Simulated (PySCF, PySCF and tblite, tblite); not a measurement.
# C6H9NS: a path driven as ring inversion, and NMR exchange

Aim: the barrier and rate of ring inversion in C6H9NS (`N#C[C@H]1CCCCS1`), and what it does to NMR lines.

Computed with tblite 0.8.0 (tight binding) and PySCF 2.14.0 (DFT, with response routines of our own); each step states its level. Atoms count from 0 throughout.

## 1. The starting structure

17 atoms, charge 0, multiplicity 1; geometry from: force field or distance geometry start.

Bonds of the start (Å): C1–C2 1.46, C2–C3 1.53, C2–H8 1.09, C2–S7 1.84, C3–C4 1.54, C3–H10 1.11, C3–H9 1.09, C4–C5 1.53, C4–H11 1.09, C4–H12 1.10, C5–C6 1.53, C5–H13 1.09, C5–H14 1.09, C6–H15 1.09, C6–H16 1.10, C6–S7 1.82, N0–C1 1.17.

## 2. GFN2-xTB relaxation, start minimum

Job settings and geometry (Å):

```
{"job": {"xc": "GFN2-xTB", "basis": "xTB", "kind": "relax"}, "charge": 0, "multiplicity": 1}
N      2.630500     0.899900     1.653000
C      2.089300     0.668400     0.637500
C      1.424000     0.329700    -0.618200
C      0.719700    -1.024600    -0.557600
C     -0.473200    -1.093000     0.415600
C     -1.567400    -0.079900     0.066200
C     -1.069000     1.364200     0.080400
S      0.242900     1.637900    -1.144700
H      2.184600     0.278800    -1.404200
H      0.378900    -1.323000    -1.548900
H      1.444400    -1.797700    -0.244200
H     -0.136700    -0.936400     1.440800
H     -0.906800    -2.098400     0.385700
H     -2.370600    -0.182100     0.795900
H     -1.999700    -0.309700    -0.908500
H     -1.902100     2.037100    -0.137500
H     -0.695700     1.641000     1.079000
```

Command:

```
$ OMP_NUM_THREADS=1 python ens_run.py task.json out
```

This one command runs the whole study; its stages follow in the order run.

Output:

```text
step      E/eV     max force
  0    -641.36001    3.627
  1    -641.13785   10.878
  2    -641.44085    0.906
  3    -641.45210    0.420
  4    -641.47115    0.511
  5    -641.47589    0.374
  6    -641.47937    0.094
  7    -641.48085    0.159
  8    -641.48346    0.247
  9    -641.48579    0.235
 10    -641.48817    0.136
 11    -641.49022    0.151
 12    -641.49266    0.204
 13    -641.49564    0.172
 14    -641.49883    0.141
 15    -641.50158    0.151
 16    -641.50394    0.187
 17    -641.50590    0.136
 18    -641.50725    0.097
 19    -641.50804    0.057
 20    -641.50849    0.059
 21    -641.50880    0.059
 22    -641.50908    0.051
 23    -641.50932    0.035
 24    -641.50952    0.044
 25    -641.50971    0.053
 26    -641.50993    0.043
 27    -641.51016    0.040
 28    -641.51041    0.048
 29    -641.51067    0.049
 30    -641.51096    0.057
 31    -641.51122    0.042
 32    -641.51142    0.031
 33    -641.51159    0.031
 34    -641.51176    0.036
 35    -641.51193    0.035
 36    -641.51206    0.028
 37    -641.51217    0.026
 38    -641.51227    0.028
 39    -641.51240    0.032
 40    -641.51252    0.032
 41    -641.51261    0.027
 42    -641.51268    0.021
 43    -641.51275    0.025
 44    -641.51282    0.019
 45    -641.51288    0.022
 46    -641.51291    0.021
 47    -641.51294    0.017
 48    -641.51296    0.011
 49    -641.51297    0.007
 50    -641.51298    0.005
 51    -641.51298    0.006
 52    -641.51299    0.007
 53    -641.51299    0.004
 54    -641.51300    0.003
 55    -641.51300    0.004
 56    -641.51300    0.004
 57    -641.51300    0.004
 58    -641.51300    0.003
 59    -641.51301    0.003
 60    -641.51301    0.003
```

The energy fell by 0.153 eV, and the atoms moved 0.11 Å (root mean square).

## 3. Relaxed scan, ring torsion 2 driven

Job settings and geometry (Å):

```
{"job": {"xc": "GFN2-xTB", "basis": "xTB", "coordinate": [["t", [3, 4, 5, 6], 1.0]], "kind": "drive"}, "charge": 0, "multiplicity": 1}
N      2.330377     0.983466     1.674612
C      1.945809     0.661007     0.646584
C      1.406033     0.284063    -0.630818
C      0.698463    -1.071158    -0.588508
C     -0.442330    -1.092020     0.428210
C     -1.536227    -0.083005     0.082063
C     -1.017114     1.344859     0.112114
S      0.246861     1.610405    -1.170226
H      2.205961     0.288384    -1.376900
H      0.308821    -1.284806    -1.586589
H      1.431013    -1.841891    -0.333688
H     -0.045680    -0.870862     1.422788
H     -0.873099    -2.094748     0.454535
H     -2.353306    -0.172944     0.801767
H     -1.934961    -0.299951    -0.912015
H     -1.806654     2.061168    -0.111121
H     -0.570965     1.590062     1.077281
```

Output:

```text
point  coordinate     E/eV
  0    -49.800     -641.46139
  1    -36.200     -641.33799
  2    -22.400     -641.18520
  3     -8.000     -641.04669
  4      6.700     -640.96943
  5     21.400     -640.97867
  6     35.800     -641.05948
  7     49.900     -641.17215
  8     63.600     -641.27462
```

The highest point is number 4, 11.3 kcal/mol above the first.

## 4. Relaxed scan, ring torsion 5 driven

Job settings and geometry (Å):

```
{"job": {"xc": "GFN2-xTB", "basis": "xTB", "coordinate": [["t", [6, 7, 2, 3], 1.0]], "kind": "drive"}, "charge": 0, "multiplicity": 1}
N      2.025609     1.349389     1.702570
C      1.763834     0.850954     0.706554
C      1.395741     0.245533    -0.544256
C      0.820622    -1.169690    -0.371342
C     -0.703146    -1.162608    -0.214488
C     -1.161862     0.003368     0.659342
C     -1.124272     1.323911    -0.105144
S      0.195588     1.366338    -1.370273
H      2.272115     0.241969    -1.198258
H      1.092164    -1.774070    -1.238041
H      1.280658    -1.619584     0.512946
H     -1.017183    -2.109408     0.226185
H     -1.174786    -1.076633    -1.195899
H     -0.523157     0.065083     1.543200
H     -2.184777    -0.164948     1.001607
H     -2.042581     1.478234    -0.671793
H     -0.974156     2.169951     0.565985
```

Output:

```text
point  coordinate     E/eV
  0     50.000     -641.28754
  1     37.000     -641.21808
  2     23.600     -641.14751
  3      9.800     -641.12061
  4     -3.800     -641.13619
  5    -17.300     -641.19283
  6    -30.800     -641.28167
  7    -43.800     -641.36865
  8    -56.400     -641.41818
```

The highest point is number 3, 3.8 kcal/mol above the first.

## 5. Nudged elastic band, leg 1

Job settings and geometry (Å):

```
{"job": {"xc": "GFN2-xTB", "basis": "xTB", "kind": "neb"}, "charge": 0, "multiplicity": 1}
N      2.330377     0.983466     1.674612
C      1.945809     0.661007     0.646584
C      1.406033     0.284063    -0.630818
C      0.698463    -1.071158    -0.588508
C     -0.442330    -1.092020     0.428210
C     -1.536227    -0.083005     0.082063
C     -1.017114     1.344859     0.112114
S      0.246861     1.610405    -1.170226
H      2.205961     0.288384    -1.376900
H      0.308821    -1.284806    -1.586589
H      1.431013    -1.841891    -0.333688
H     -0.045680    -0.870862     1.422788
H     -0.873099    -2.094748     0.454535
H     -2.353306    -0.172944     0.801767
H     -1.934961    -0.299951    -0.912015
H     -1.806654     2.061168    -0.111121
H     -0.570965     1.590062     1.077281
```

Output:

```text
image   E - E0 / eV
  0       0.0000
  1       0.1140
  2       0.3644
  3       0.5466
  4       0.4735
  5       0.2833
  6       0.1918
```

The highest point is number 3, 12.6 kcal/mol above the first.

## 6. Saddle search, leg 1

Job settings and geometry (Å):

```
{"job": {"xc": "GFN2-xTB", "basis": "xTB", "kind": "saddle"}, "charge": 0, "multiplicity": 1}
N      1.955832     1.216616     1.771281
C      1.735116     0.805214     0.727314
C      1.423279     0.293983    -0.577626
C      0.827317    -1.110582    -0.555380
C     -0.551576    -1.248891     0.121750
C     -1.404026     0.007192     0.441570
C     -0.984482     1.391108    -0.070401
S      0.225679     1.401618    -1.420879
H      2.328560     0.311944    -1.192057
H      0.749732    -1.421167    -1.599143
H      1.532886    -1.783602    -0.061245
H     -0.414485    -1.786230     1.060957
H     -1.149087    -1.897647    -0.520657
H     -1.471692     0.096226     1.527629
H     -2.413272    -0.191749     0.078741
H     -1.846385     1.929551    -0.462183
H     -0.543397     1.986417     0.730327
```

Output:

```text
step      E/eV     max force
  0    -640.96638   0.0320
  1    -640.96536   0.0710
  2    -640.96521   0.0235
  3    -640.96520   0.0342
  4    -640.96672   0.0330
  5    -640.96893   0.0537
  6    -640.97163   0.0328
  7    -640.97462   0.0907
  8    -640.97310   0.0122
  9    -640.97510   0.0311
 10    -640.97391   0.0092
 11    -640.97508   0.0099
 12    -640.97628   0.0148
 13    -640.97754   0.0138
 14    -640.97938   0.0210
 15    -640.98133   0.0229
 16    -640.98341   0.0138
 17    -640.98634   0.0367
 18    -640.98460   0.0098
 19    -640.98629   0.0151
 20    -640.98802   0.0158
 21    -640.98978   0.0118
 22    -640.99220   0.0229
 23    -640.99461   0.0237
 24    -640.99697   0.0237
 25    -641.00007   0.0450
 26    -641.00317   0.0306
 27    -641.00687   0.1151
 28    -641.00486   0.0141
 29    -641.00712   0.0405
 30    -641.00578   0.0119
 31    -641.00707   0.0121
 32    -641.00835   0.0182
 33    -641.00966   0.0193
 34    -641.01098   0.0201
 35    -641.01234   0.0206
 36    -641.01375   0.0145
 37    -641.01578   0.0324
 38    -641.01794   0.0365
 39    -641.02025   0.0384
 40    -641.02270   0.0379
 41    -641.02643   0.0406
 42    -641.03045   0.0716
 43    -641.03488   0.0656
 44    -641.04146   0.1226
 45    -641.03754   0.0381
 46    -641.04141   0.0334
 47    -641.04701   0.0734
 48    -641.04365   0.0226
 49    -641.04686   0.0313
 50    -641.05016   0.0330
 51    -641.05352   0.0252
 52    -641.05825   0.0491
 53    -641.06300   0.0510
 54    -641.06768   0.0537
 55    -641.07220   0.0515
 56    -641.07810   0.0555
 57    -641.08312   0.0989
 58    -641.08732   0.0906
 59    -641.09090   0.1947
 60    -641.08935   0.0448
 61    -641.09137   0.0461
 62    -641.09256   0.0622
 63    -641.09306   0.0642
 64    -641.09314   0.0051
 65    -641.09314   0.0364
 66    -641.09315   0.0014
lowest wavenumbers (cm-1): -160.2 55.3 136.8 184.9 281.0 339.9
```

Point group C1; 1 imaginary mode, 160i cm⁻¹, carried by C6, H16, H15, S7. It was not shown to link both ends.

## 7. Saddle search, leg 1

Job settings and geometry (Å):

```
{"job": {"xc": "GFN2-xTB", "basis": "xTB", "kind": "saddle"}, "charge": 0, "multiplicity": 1}
N      1.980329     1.211915     1.766180
C      1.746008     0.803911     0.723546
C      1.422787     0.296256    -0.580339
C      0.824919    -1.107620    -0.554103
C     -0.551281    -1.248623     0.128303
C     -1.412364     0.005348     0.434180
C     -0.985412     1.390212    -0.069120
S      0.225877     1.408031    -1.419234
H      2.323645     0.309541    -1.201932
H      0.740457    -1.417312    -1.598370
H      1.534020    -1.780109    -0.064749
H     -0.397414    -1.761273     1.079964
H     -1.145173    -1.919835    -0.492990
H     -1.512460     0.092284     1.517230
H     -2.411219    -0.194667     0.041334
H     -1.844275     1.941094    -0.449674
H     -0.538444     1.970847     0.739775
```

Output:

```text
step      E/eV     max force
  0    -640.96943   0.2066
  1    -640.96555   0.0747
  2    -640.96646   0.1335
  3    -640.96559   0.0360
  4    -640.96709   0.0314
  5    -640.96935   0.0502
  6    -640.97207   0.0328
  7    -640.97510   0.0915
  8    -640.97355   0.0122
  9    -640.97558   0.0311
 10    -640.97437   0.0092
 11    -640.97555   0.0099
 12    -640.97678   0.0148
 13    -640.97806   0.0138
 14    -640.97993   0.0210
 15    -640.98191   0.0229
 16    -640.98401   0.0138
 17    -640.98696   0.0364
 18    -640.98521   0.0098
 19    -640.98692   0.0151
 20    -640.98866   0.0158
 21    -640.99042   0.0118
 22    -640.99283   0.0225
 23    -640.99523   0.0237
 24    -640.99757   0.0231
 25    -641.00064   0.0459
 26    -641.00372   0.0315
 27    -641.00742   0.1181
 28    -641.00540   0.0141
 29    -641.00766   0.0414
 30    -641.00632   0.0127
 31    -641.00761   0.0127
 32    -641.00890   0.0182
 33    -641.01021   0.0193
 34    -641.01155   0.0201
 35    -641.01293   0.0206
 36    -641.01435   0.0145
 37    -641.01642   0.0324
 38    -641.01862   0.0365
 39    -641.02097   0.0387
 40    -641.02348   0.0379
 41    -641.02728   0.0406
 42    -641.03137   0.0716
 43    -641.03588   0.0656
 44    -641.04255   0.1226
 45    -641.03858   0.0375
 46    -641.04250   0.0334
 47    -641.04816   0.0734
 48    -641.04477   0.0226
 49    -641.04801   0.0313
 50    -641.05132   0.0330
 51    -641.05470   0.0260
 52    -641.05944   0.0490
 53    -641.06418   0.0510
 54    -641.06883   0.0537
 55    -641.07330   0.0515
 56    -641.07909   0.0557
 57    -641.08395   0.0992
 58    -641.08124   0.0181
 59    -641.08395   0.0316
 60    -641.08635   0.0336
 61    -641.08844   0.0204
 62    -641.09067   0.0578
 63    -641.08944   0.0116
 64    -641.09064   0.0203
 65    -641.09161   0.0219
 66    -641.09234   0.0122
 67    -641.09295   0.0367
 68    -641.09265   0.0052
 69    -641.09295   0.0121
 70    -641.09311   0.0139
lowest wavenumbers (cm-1): -160.5 57.2 137.1 185.1 281.1 339.5
```

The run did not converge, so its numbers are no properties of the molecule.

Point group C1; 1 imaginary mode, 160i cm⁻¹, carried by C6, H16, H15, S7.

## 8. Nudged elastic band, leg 2

Job settings and geometry (Å):

```
{"job": {"xc": "GFN2-xTB", "basis": "xTB", "kind": "neb"}, "charge": 0, "multiplicity": 1}
N      2.025609     1.349389     1.702570
C      1.763834     0.850954     0.706554
C      1.395741     0.245533    -0.544256
C      0.820622    -1.169690    -0.371342
C     -0.703146    -1.162608    -0.214488
C     -1.161862     0.003368     0.659342
C     -1.124272     1.323911    -0.105144
S      0.195588     1.366338    -1.370273
H      2.272115     0.241969    -1.198258
H      1.092164    -1.774070    -1.238041
H      1.280658    -1.619584     0.512946
H     -1.017183    -2.109408     0.226185
H     -1.174786    -1.076633    -1.195899
H     -0.523157     0.065083     1.543200
H     -2.184777    -0.164948     1.001607
H     -2.042581     1.478234    -0.671793
H     -0.974156     2.169951     0.565985
```

Output:

```text
image   E - E0 / eV
  0       0.0000
  1       0.0696
  2       0.1840
  3       0.1997
  4       0.1050
  5      -0.0342
  6      -0.0998
```

The highest point is number 3, 4.6 kcal/mol above the first.

## 9. Saddle search, leg 2

Job settings and geometry (Å):

```
{"job": {"xc": "GFN2-xTB", "basis": "xTB", "kind": "saddle"}, "charge": 0, "multiplicity": 1}
N      3.203663     0.979625     1.236992
C      2.444069     0.672051     0.439356
C      1.433976     0.294453    -0.515575
C      0.803286    -1.043459    -0.098922
C     -0.708984    -1.116222    -0.273792
C     -1.388922    -0.053022     0.584512
C     -1.333909     1.301479    -0.090226
S      0.338497     1.798339    -0.657308
H      1.883069     0.223329    -1.510349
H      1.281184    -1.835228    -0.680265
H      1.032464    -1.225016     0.955446
H     -1.039698    -2.110305     0.030776
H     -0.981542    -0.976360    -1.322462
H     -0.904195    -0.008007     1.562761
H     -2.440000    -0.304896     0.741683
H     -1.961240     1.307579    -0.983185
H     -1.661718     2.095660     0.580560
```

Output:

```text
step      E/eV     max force
  0    -641.12146   0.0182
  1    -641.12111   0.0255
  2    -641.12115   0.0024
lowest wavenumbers (cm-1): -92.5 73.5 142.1 207.1 297.2 336.1
```

Point group C1; 1 imaginary mode, 92i cm⁻¹, carried by S7, C6, N0. Steps downhill from it reached both ends.

## 10. Shieldings, start: PBE0/pcSseg-1

Job settings and geometry (Å):

```
{"job": {"kind": "nmr", "xc": "PBE0", "basis": "pcSseg-1", "pop": false}, "charge": 0, "multiplicity": 1}
N      2.330377     0.983466     1.674612
C      1.945809     0.661007     0.646584
C      1.406033     0.284063    -0.630818
C      0.698463    -1.071158    -0.588508
C     -0.442330    -1.092020     0.428210
C     -1.536227    -0.083005     0.082063
C     -1.017114     1.344859     0.112114
S      0.246861     1.610405    -1.170226
H      2.205961     0.288384    -1.376900
H      0.308821    -1.284806    -1.586589
H      1.431013    -1.841891    -0.333688
H     -0.045680    -0.870862     1.422788
H     -0.873099    -2.094748     0.454535
H     -2.353306    -0.172944     0.801767
H     -1.934961    -0.299951    -0.912015
H     -1.806654     2.061168    -0.111121
H     -0.570965     1.590062     1.077281
```

Output:

```text
coarse grid: 14784 points
cycle   1  E = -686.3412894157  dE =  1.061e+00  |g| = 4.771e-01  |ddm| = 3.816e+00
cycle   2  E = -686.2013519994  dE =  1.399e-01  |g| = 9.409e-01  |ddm| = 1.206e+00
cycle   3  E = -686.3954764710  dE = -1.941e-01  |g| = 1.372e-01  |ddm| = 7.787e-01
cycle   4  E = -686.3994793227  dE = -4.003e-03  |g| = 4.749e-02  |ddm| = 1.350e-01
cycle   5  E = -686.3999767821  dE = -4.975e-04  |g| = 1.020e-02  |ddm| = 5.461e-02
cycle   6  E = -686.4000022929  dE = -2.551e-05  |g| = 2.883e-03  |ddm| = 1.729e-02
cycle   7  E = -686.4000040528  dE = -1.760e-06  |g| = 8.039e-04  |ddm| = 3.176e-03
final grid: 138336 points
cycle   8  E = -686.4512241658  dE = -5.856e-05  |g| = 9.124e-03  |ddm| = 3.899e-02
cycle   9  E = -686.4512102564  dE =  1.391e-05  |g| = 1.178e-02  |ddm| = 1.966e-02
cycle  10  E = -686.4512451497  dE = -3.489e-05  |g| = 8.125e-04  |ddm| = 1.242e-02
cycle  11  E = -686.4512453037  dE = -1.539e-07  |g| = 2.502e-04  |ddm| = 1.272e-03
cycle  12  E = -686.4512453102  dE = -6.544e-09  |g| = 1.938e-04  |ddm| = 2.980e-04
cycle  13  E = -686.4512453177  dE = -7.424e-09  |g| = 5.084e-05  |ddm| = 1.668e-04
cycle  14  E = -686.4512453182  dE = -5.907e-10  |g| = 7.187e-06  |ddm| = 4.340e-05
converged SCF energy = -686.4512453182

GIAO shielding tensors (ppm)
atom      isotropic    diamagn.    paramagn.     s11        s22        s33       span
  0 N      -38.427     339.513    -377.940   -210.120   -175.782    270.620    480.741
  1 C       63.743     261.610    -197.866    -58.966    -44.019    294.214    353.180
  2 C      155.355     250.889     -95.534    147.165    156.966    161.934     14.768
  3 C      152.560     245.988     -93.427    137.828    155.151    164.701     26.874
  4 C      160.960     247.383     -86.423    154.734    163.170    164.976     10.242
  5 C      155.324     247.059     -91.735    143.054    156.365    166.553     23.499
  6 C      153.324     249.654     -96.330    146.192    149.148    164.632     18.441
  7 S      428.213    1054.956    -626.743    250.979    451.571    582.089    331.110
  8 H       28.518      28.702      -0.184     24.334     25.356     35.864     11.529
  9 H       29.855      29.964      -0.109     26.788     27.335     35.442      8.654
 10 H       29.628      29.455       0.173     24.881     27.428     36.575     11.693
 11 H       29.720      31.423      -1.703     26.517     28.478     34.165      7.648
 12 H       29.994      29.886       0.108     24.706     27.721     37.556     12.851
 13 H       29.681      29.551       0.130     24.801     27.319     36.923     12.121
 14 H       30.108      29.990       0.118     26.762     27.904     35.659      8.897
 15 H       29.218      29.318      -0.100     23.740     26.842     37.071     13.331
 16 H       28.334      30.714      -2.380     24.663     27.055     33.286      8.623
```

It took 26 s on 1 thread of Arm Neoverse V1, shared host; peak memory 0.86 GiB.

In short: HOMO -6.92 eV, LUMO -0.04 eV; dipole 3.69 D.

(Part 1 of 3 ends here.)
